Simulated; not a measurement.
# YIn: response to strain

YIn is deformed so: equal xx and yy strain of -1 %. What stress and forces result, by LAPW, PAW and all-electron datasets made for the crystal?

Computed with an electronic-structure code (DFT PBEsol, scalar-relativistic, unless a step's input says otherwise).

## 1. Starting point

It takes space group Pm-3m (No. 221, cubic). Conventional cell: a = 3.810 Å, b = 3.810 Å, c = 3.810 Å, α = 90.00°, β = 90.00°, γ = 90.00°. Around Y (site symmetry m-3m) lie 8 In at 3.30 Å. Around In (site symmetry m-3m) lie 8 Y at 3.30 Å.

Structure file:

```cif
data_structure
_symmetry_space_group_name_H-M 'Pm-3m'
_symmetry_Int_Tables_number 221
_cell_length_a 3.8100
_cell_length_b 3.8100
_cell_length_c 3.8100
_cell_angle_alpha 90.000
_cell_angle_beta 90.000
_cell_angle_gamma 90.000
_cell_volume 55.31
loop_
_atom_site_label
_atom_site_type_symbol
_atom_site_symmetry_multiplicity
_atom_site_Wyckoff_symbol
_atom_site_fract_x
_atom_site_fract_y
_atom_site_fract_z
_atom_site_occupancy
Y1 Y 1 b 0.50000 0.50000 0.50000 1
In1 In 1 a 0.00000 0.00000 0.00000 1
```

The file gives the conventional cell by its symmetry; the runs use the cell typed in the input.

Atoms are numbered in the order of the input: Y1, In2.

## 2. The deformed structure

Space group Pm-3m before, P4/mmm after.

## 3. LAPW, all electrons

input.yaml

```yaml
crystal:
  lattice:
    - [3.7719, 0.0, 0.0]
    - [0.0, 3.7719, 0.0]
    - [0.0, 0.0, 3.81]
  atoms:
    - { symbol: "Y", position: [0.5, 0.5, 0.5] }
    - { symbol: In, position: [0.0, 0.0, 0.0] }
kpoints:
  mp_grid: { grid: [10, 10, 10] }
  band_path:
    path:
      - [0.0, 0.0, 0.0]
      - [0.0, 0.5, 0.0]
      - [0.5, 0.5, 0.0]
      - [0.0, 0.0, 0.0]
      - [0.0, 0.0, 0.5]
      - [0.0, 0.5, 0.5]
      - [0.5, 0.5, 0.5]
      - [0.0, 0.0, 0.5]
      - [0.0, 0.5, 0.0]
    npoints: 5
scf:
  occupations: { method: fermi_dirac, width: 0.03 }
hamiltonian:
  xc: pbesol
  pseudopotentials: { kind: all_electron, lapw: { basis_error: 0.0005 } }
output:
  forces: true
  stress: true
  eigenvalues: true
```

Started as:

```bash
$ dft run input.yaml --threads 1 --pin off --max-ram 3072MiB --backend cpu --events-out ev --progress --plain --runs-dir out
```

## 4. Frozen-core PAW

input.yaml

```yaml
crystal:
  lattice:
    - [3.7719, 0.0, 0.0]
    - [0.0, 3.7719, 0.0]
    - [0.0, 0.0, 3.81]
  atoms:
    - { symbol: "Y", position: [0.5, 0.5, 0.5] }
    - { symbol: In, position: [0.0, 0.0, 0.0] }
kpoints:
  mp_grid: { grid: [10, 10, 10] }
scf:
  occupations: { method: fermi_dirac, width: 0.03 }
hamiltonian:
  xc: pbesol
  pseudopotentials: { kind: paw }
output:
  forces: true
  stress: true
  eigenvalues: true
  efg: { contact_densities: true }
```

## 5. All-electron PAW on datasets made for the crystal

input.yaml, as its differences from that of step 4:

```diff
@@ -14,3 +14,3 @@
   xc: pbesol
-  pseudopotentials: { kind: paw }
+  pseudopotentials: { kind: all_electron, datasets: crystal }
 output:
```

(Steps that only read results are left out.)

**Question.** What will these runs give? Wanted: pressure; largest shear or deviatoric stress.

As calculated:

```
                                 quantity                                              value
                                 pressure  LAPW -3.56, PAW -3.57, crystal datasets -3.56 GPa
largest shear or deviatoric stress (LAPW)                                           0.11 GPa
```

The largest part of the stress beyond the pressure is 0.11 GPa in size, in the zz component; the atoms are carried along and not relaxed. No run of the undeformed cell stands beside it, so the pressure holds what the given cell had before the change. PAW: stress within 0.01 GPa of LAPW. Crystal datasets: stress within 0.01 GPa of LAPW.

Run times: 3 timed runs behind this (inputs of 2 atoms) took 8.8 to 45 s of wall time each, on one thread of Arm Neoverse V1. The hosts were shared, and the program was a development build.
